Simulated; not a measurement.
# K2C: from a guess to a relaxed structure, part 3 of 3

Where does this trial cell of K2C go when cell and atoms are let free?

DFT PBE, scalar-relativistic, plane waves, PAW. The steps go on from the part before.

### 6 Changing settings: starting moments

Contents of input.yaml:

```yaml
crystal:
  lattice:
    - [5.0412089937, 0.0, 0.0]
    - [0.0, 5.0412089937, 0.0]
    - [0.0, 0.0, 3.8394557775]
  atoms:
    - { symbol: K, position: [0.0, 0.5, 0.5], spin: -2.0 }
    - { symbol: K, position: [0.5, 0.0, 0.5], spin: -4.0 }
    - { symbol: C, position: [0.5, 0.5, 0.0], spin: -4.0 }
basis:
  ecutwfc: 420
kpoints:
  mp_grid: { grid: [10, 10, 12] }
hamiltonian:
  xc: pbe
scf:
  occupations: { method: gaussian, width: 0.1 }
output:
  forces: true
  eigenvalues: true
  stress: true
magnetization:
  spin_polarized: true
```

Run with:

```console
$ dft run input.yaml --threads 1 --pin off --max-ram 2560MiB --backend cpu --events-out ev --progress --plain --runs-dir out
```

The log of the run:

```text
Warning: RAYON_NUM_THREADS=1 ignored (pool sized by the plan → 1); use --threads N
Engine: dft, x86_64-unknown-linux-gnu
Pseudopotentials: kind: paw
Pseudopotential: K, paw, valence charge 9, recommended cutoff 420 eV (normal), K.paw
Pseudopotential: C, paw, valence charge 4, recommended cutoff 420 eV (normal), C.paw
Functional definition: PBE
  parameter kappa = 0.804
  parameter beta = 0.06672455060314922
  exchange = pbe_x(kappa = kappa, mu = beta*pi^2/3)
  correlation = pbe_c(beta = beta)
Crystal: 3 atoms, lattice volume = 97.575 Å³
Basis set: ecut = 420 eV, 1913 PW (Γ), exchange–correlation on 72×72×54 points (8 copies of the dense FFT grid, shifted against one another)
Bands: 20, of which v1, the nominal top of the filled ones, is band 11 counted from 1 (10 counted from 0)
Symmetry: 8 space group operations
Space group: Pmmm (ITA 47), of the structure as read, at distance tolerance 4.6e-5 Å
Magnetic group: BNS 47.249 (UNI 347), of the structure as read, at distance tolerance 4.6e-5 Å
k-points: 252 of 1200
Non-local potential: K, projectors of the file, l = 0: 3, l = 1: 2, l = 2: 2
Non-local potential: C, projectors of the file, l = 0: 2, l = 1: 2, l = 2: 1
PAW form: soft (Blöchl's): semilocal exchange-correlation on the pseudo side does not see the compensation charge
PAW one-centre angular grid: K, 110 points (default); XC on 64 Gauss nodes
PAW one-centre angular grid: C, 110 points (default); XC on 64 Gauss nodes
Initial density: superposition of atomic densities (chi_scale 0.1, normalization cell, long waves kept (reshape's long-wave potential 0.01 eV rms))
Starting moments: Σ|m| = 10 μB on 3 of 3 sites
Initial wavefunctions: pseudopotential atomic-orbital guess
Functional: x = pbe(κ = 0.804, μ = 0.2195149727645171), c = pbe(β = 0.06672455060314922)
iter 1 solved again at ethr=3.86e-4 eV; its pass at ethr=3.10e-3 eV (dr2=8.50e-2 eV) is discarded
SCF iter   1: F=—  HF=-3316.163128 eV  |F-HF|=—  |Δ(HF+E_count)|=         —  Δρ=1.04e-1 (↑1.04e-1 ↓9.89e-2)  dr2=8.53e-2  dr2_m=9.24e0  M=-2.694 μB ∫|m|=2.802 μB  β_m=0.30  ethr=3.86e-4  ⟨swp⟩=1.0  Hψ=66516  notcnv=0
preconditioner: auto → Kerker (q_TF=auto, 2.128 Å⁻¹)  [metal: Δε(μ)=0.003 eV  Ē_g=6.736 eV  σ=0.100 eV  W_gap=0.02  n_scr=18 (ndim 8)  ℏωp=8.4 eV  f_vac=0.000  D(μ)=1.62/eV (n_scr^D=6)]
spin=Collinear: Kerker preconditioning applied to the charge; magnetization (m = ρ↑ − ρ↓) channel mixes plain (no charge-response kernel on spin).
SCF iter   2: F=—  HF=-3319.073159 eV  |F-HF|=—  |Δ(HF+E_count)|=    2.91e0  Δρ=7.53e-2 (↑7.53e-2 ↓7.11e-2)  dr2=8.04e-2  dr2_m=4.78e0  M=-2.425 μB ∫|m|=2.666 μB  β_m=0.30  ethr=3.86e-4  ⟨swp⟩=2.3  Hψ=18749  notcnv=0  defer=3
SCF iter   3: F=—  HF=-3320.542159 eV  |F-HF|=—  |Δ(HF+E_count)|=    1.47e0  Δρ=5.42e-2 (↑5.42e-2 ↓5.11e-2)  dr2=9.71e-2  dr2_m=2.47e0  M=-2.273 μB ∫|m|=2.579 μB  β_m=0.30  ethr=3.66e-4  ⟨swp⟩=2.3  Hψ=18956  notcnv=0  defer=430
SCF iter   4: F=—  HF=-3321.320493 eV  |F-HF|=—  |Δ(HF+E_count)|=   7.78e-1  Δρ=3.81e-2 (↑3.69e-2 ↓3.81e-2)  dr2=3.41e-2  dr2_m=1.26e0  M=-2.242 μB ∫|m|=2.576 μB  β_m=0.30  ethr=3.66e-4  ⟨swp⟩=2.7  Hψ=19559  notcnv=0  defer=480
SCF iter   5: F=—  HF=-3321.682926 eV  |F-HF|=—  |Δ(HF+E_count)|=   3.62e-1  Δρ=2.72e-2 (↑2.68e-2 ↓2.72e-2)  dr2=4.96e-3  dr2_m=6.51e-1  M=-2.161 μB ∫|m|=2.522 μB  β_m=0.30  ethr=1.55e-4  ⟨swp⟩=2.2  Hψ=14595  notcnv=0  defer=569
SCF iter   6: F=—  HF=-3321.878569 eV  |F-HF|=—  |Δ(HF+E_count)|=   1.96e-1  Δρ=1.95e-2 (↑1.95e-2 ↓1.93e-2)  dr2=4.12e-3  dr2_m=3.36e-1  M=-2.117 μB ∫|m|=2.491 μB  β_m=0.30  ethr=2.26e-5  ⟨swp⟩=2.1  Hψ=15544  notcnv=0  defer=573
SCF iter   7: F=—  HF=-3321.981083 eV  |F-HF|=—  |Δ(HF+E_count)|=   1.03e-1  Δρ=1.40e-2 (↑1.40e-2 ↓1.39e-2)  dr2=5.43e-4  dr2_m=1.74e-1  M=-2.092 μB ∫|m|=2.479 μB  β_m=0.30  ethr=1.87e-5  ⟨swp⟩=2.2  Hψ=14019  notcnv=0  defer=580
SCF iter   8: F=—  HF=-3322.035047 eV  |F-HF|=—  |Δ(HF+E_count)|=   5.40e-2  Δρ=1.01e-2 (↑1.01e-2 ↓9.95e-3)  dr2=6.99e-4  dr2_m=9.03e-2  M=-2.073 μB ∫|m|=2.469 μB  β_m=0.30  ethr=2.47e-6  ⟨swp⟩=2.0  Hψ=15052  notcnv=0  defer=587
SCF iter   9: F=—  HF=-3322.064231 eV  |F-HF|=—  |Δ(HF+E_count)|=   2.92e-2  Δρ=7.30e-3 (↑7.30e-3 ↓7.29e-3)  dr2=4.95e-4  dr2_m=4.75e-2  M=-2.056 μB ∫|m|=2.456 μB  β_m=0.30  ethr=2.47e-6  ⟨swp⟩=2.0  Hψ=14628  notcnv=0  defer=589
Mixer restart at iter 9: flushing history
spin-set hold released at iteration 9 (site moments contracting): the magnetisation degrees of freedom join the quasi-Newton model from the next iteration; the mixer history was flushed
SCF iter  10: F=—  HF=-3322.079778 eV  |F-HF|=—  |Δ(HF+E_count)|=   1.55e-2  Δρ=5.30e-3 (↑5.28e-3 ↓5.30e-3)  dr2=5.27e-4  dr2_m=2.50e-2  M=-2.048 μB ∫|m|=2.451 μB  β_m=0.65  ethr=2.25e-6  ⟨swp⟩=2.0  Hψ=13667  notcnv=0  defer=591
SCF iter  11: F=—  HF=-3322.098159 eV  |F-HF|=—  |Δ(HF+E_count)|=   1.84e-2  Δρ=3.98e-4 (↑2.32e-4 ↓3.98e-4)  dr2=3.10e-4  dr2_m=7.46e-5  M=-2.028 μB ∫|m|=2.441 μB  β_m=0.82  ethr=2.25e-6  ⟨swp⟩=2.4  Hψ=16192  notcnv=0  defer=592
SCF iter  12: F=—  HF=-3322.098280 eV  |F-HF|=—  |Δ(HF+E_count)|=   1.21e-4  Δρ=1.12e-4 (↑6.70e-5 ↓1.12e-4)  dr2=9.66e-5  dr2_m=2.68e-6  M=-2.027 μB ∫|m|=2.442 μB  β_m=0.91  ethr=1.41e-6  ⟨swp⟩=2.0  Hψ=10211  notcnv=0  defer=597
SCF iter  13: F=—  HF=-3322.098815 eV  |F-HF|=—  |Δ(HF+E_count)|=   5.35e-4  Δρ=4.51e-5 (↑4.51e-5 ↓3.29e-5)  dr2=7.40e-6  dr2_m=8.81e-7  M=-2.027 μB ∫|m|=2.444 μB  β_m=0.96  ethr=4.39e-7  ⟨swp⟩=2.0  Hψ=10785  notcnv=0  defer=985
SCF iter  14: F=—  HF=-3322.098818 eV  |F-HF|=—  |Δ(HF+E_count)|=   3.14e-6  Δρ=2.04e-5 (↑1.05e-5 ↓2.04e-5)  dr2=8.60e-7  dr2_m=1.01e-7  M=-2.027 μB ∫|m|=2.445 μB  β_m=0.96  ethr=3.36e-8  ⟨swp⟩=2.2  Hψ=11202  notcnv=0  defer=991
SCF iter  15: F=—  HF=-3322.098819 eV  |F-HF|=—  |Δ(HF+E_count)|=   1.82e-7  Δρ=5.77e-6 (↑5.77e-6 ↓5.19e-6)  dr2=2.61e-7  dr2_m=7.66e-9  M=-2.027 μB ∫|m|=2.445 μB  β_m=0.98  ethr=3.91e-9  ⟨swp⟩=2.0  Hψ=10508  notcnv=0  defer=991
SCF iter  16: F=-3322.098819 eV  HF=-3322.098819 eV  |F-HF|=2.87e-9  |Δ(HF+E_count)|=   2.43e-8  Δρ=2.09e-6 (↑2.09e-6 ↓1.35e-6)  dr2=2.22e-8  dr2_m=6.90e-10  M=-2.027 μB ∫|m|=2.445 μB  ethr=4.55e-10  ⟨swp⟩=7.1  Hψ=47162  notcnv=0
SCF 1 converged in 16 iterations: F = -3322.098819 eV  dr2 = 2.22e-8
the search or the solves at the SCF's close seem to have found levels that the self-consistency loop had missed (the run counts 6). By its estimate they hold under 1e-12 electrons; where the run keeps them, the occupations were computed again with them
SCF converged after 16 iterations
Magnetization: -2.0271 μB (9.9865 up, 12.0135 down)
Absolute magnetization: 2.4458 μB (∫|ρ↑−ρ↓|, with the PAW one-centre terms)
Spin contamination: 0.1798 ħ² per cell (⟨S²⟩ above its minimum at these occupations)
Per-site moments (μB) at R_I (Å): [(-0.022312222366532533, 1.306967840548738), (-0.022311656342877545, 1.306967840548738), (-1.8206868536451764, 1.306967840548738)]
Free energy (F): -3322.098819 eV
Harris-Foulkes:  -3322.098819 eV  (|F-HF|=2.87e-9)
Internal energy: -3322.094237 eV  (E = F + TS)
E sigma→0 (E₀):  -3322.096528 eV
Entropy (-TS):   -0.004582 eV (-1.527 meV/atom)
Fermi energy:    3.880905 eV
--- Per-component energies (eV) ---
  E_band       = -238.555653
  E_kinetic    = 587.087663
  E_local      = -1365.288561  (includes V_loc(G=0)·N_el)
  E_nonlocal   = 53.793179
  E_hartree    = 466.995795
  E_xc         = -315.314596
  E_vxc        = -385.128465  (∫ρ·V_xc dr)
  E_paw        = -1661.701698  (= ΣΔE_a)
  E_vpaw       = -63.011227  (= ΣTr[D̂ρ^β])
  E_aug_tail   = -0.000003  (compensation charges beyond the density's cutoff)
  E_ewald      = -1087.666016
  E_smearing   = -0.004582  (= −TS)
  E_closure    = -0.000000  (closes the sum)
  Σ components = -3322.098819   (vs F -3322.098819, Δ=0.00e0)
--- Forces (eV/Å), atoms counted from 1 ---
  atom   1  K      0.00000000     0.00000000     0.00000000
  atom   2  K      0.00000000     0.00000000     0.00000000
  atom   3  C      0.00000000     0.00000000     0.00000000
  max |Σ_I F_I| component: 7.89e-30 eV/Å
--- Stress (GPa, compression-positive) ---
        0.012011       0.000000       0.000000
        0.000000       0.011986       0.000000
        0.000000       0.000000       0.007227
  P = ⅓ Tr σ = 0.0104 GPa (0.104 kbar)
--- Band table (eV; the first three rows and the last of 504) ---
  k-point 0 ↑: bands = ["-27.4723", "-27.3889", "-11.1948", "-11.1947", "-10.8168", "-10.7470", "-10.7469", "-10.7235", "-3.3305", "3.0762", "4.7912", "4.7913", "5.9868", "7.5033", "7.7156", "7.8499", "8.6934", "10.1147", "10.1147", "10.5456"]
  k-point 1 ↑: bands = ["-27.4711", "-27.3878", "-11.1924", "-11.1924", "-10.8362", "-10.7454", "-10.7453", "-10.7382", "-3.2943", "3.1409", "4.7577", "4.7578", "5.6612", "7.6354", "7.7489", "7.9876", "8.9287", "9.9769", "9.9769", "10.6154"]
  k-point 2 ↑: bands = ["-27.4677", "-27.3848", "-11.1859", "-11.1858", "-10.8886", "-10.7779", "-10.7410", "-10.7409", "-3.1930", "3.3198", "4.6675", "4.6675", "5.0461", "7.7464", "7.8432", "8.3922", "9.4954", "9.6951", "9.6951", "10.7619"]
  k-point 251 ↓: bands = ["-27.4268", "-27.4267", "-11.2907", "-11.1213", "-11.0264", "-11.0263", "-10.8146", "-10.6256", "-5.3309", "2.3125", "2.7641", "2.7641", "5.4027", "7.3862", "7.3862", "8.1167", "9.1947", "10.4157", "10.4157", "10.4757"]
```

It took 3.1 min on 1 thread of Intel Xeon at 2.50GHz (Skylake/Cascade Lake), shared host; peak memory 0.88 GiB.

| run | ending | energy change | pressure (GPa) | gap (eV) | abs. moment (μB) | force (eV/Å) | cycles | time |
| --- | --- | --- | --- | --- | --- | --- | --- | --- |
| step 5 | converged | 0 | 0.0 | 0.00 | 2.45 | 0.00 | - | 3.9 min |
| variant | converged | 0.0 meV/atom | 0.0 | 0.00 | 2.45 | 0.00 | 16 | 3.1 min |

The changed input (spin start) leaves the energy the same to the digits printed.

### 7 Outcome

The summary covers parts 1 to 3. Changes of volume or cell count from the first structure of part 1.

| quantity | value |
| --- | --- |
| symmetry at the end (tolerance 0.05 Å) | space group P4/mmm (No. 123) |
| conventional cell | a = 5.041 Å, b = 5.041 Å, c = 3.839 Å, α = 90.00°, β = 90.00°, γ = 90.00° |
| volume | 32.53 Å³/atom |
| energy over the elements | +1.47 eV/atom |
| gap on the mesh | none (metal) |
| total moment | 2.03 μB/cell |

What this shows: The symmetry goes from space group P4mm (No. 99) to space group P4/mmm (No. 123), and the volume per atom grows by 24.5 % from the first guess. With a positive formation energy it can't be a ground state. No finished test with a distortion of lower symmetry is shown, so the end may be a saddle point. Other magnetic orders were not searched.
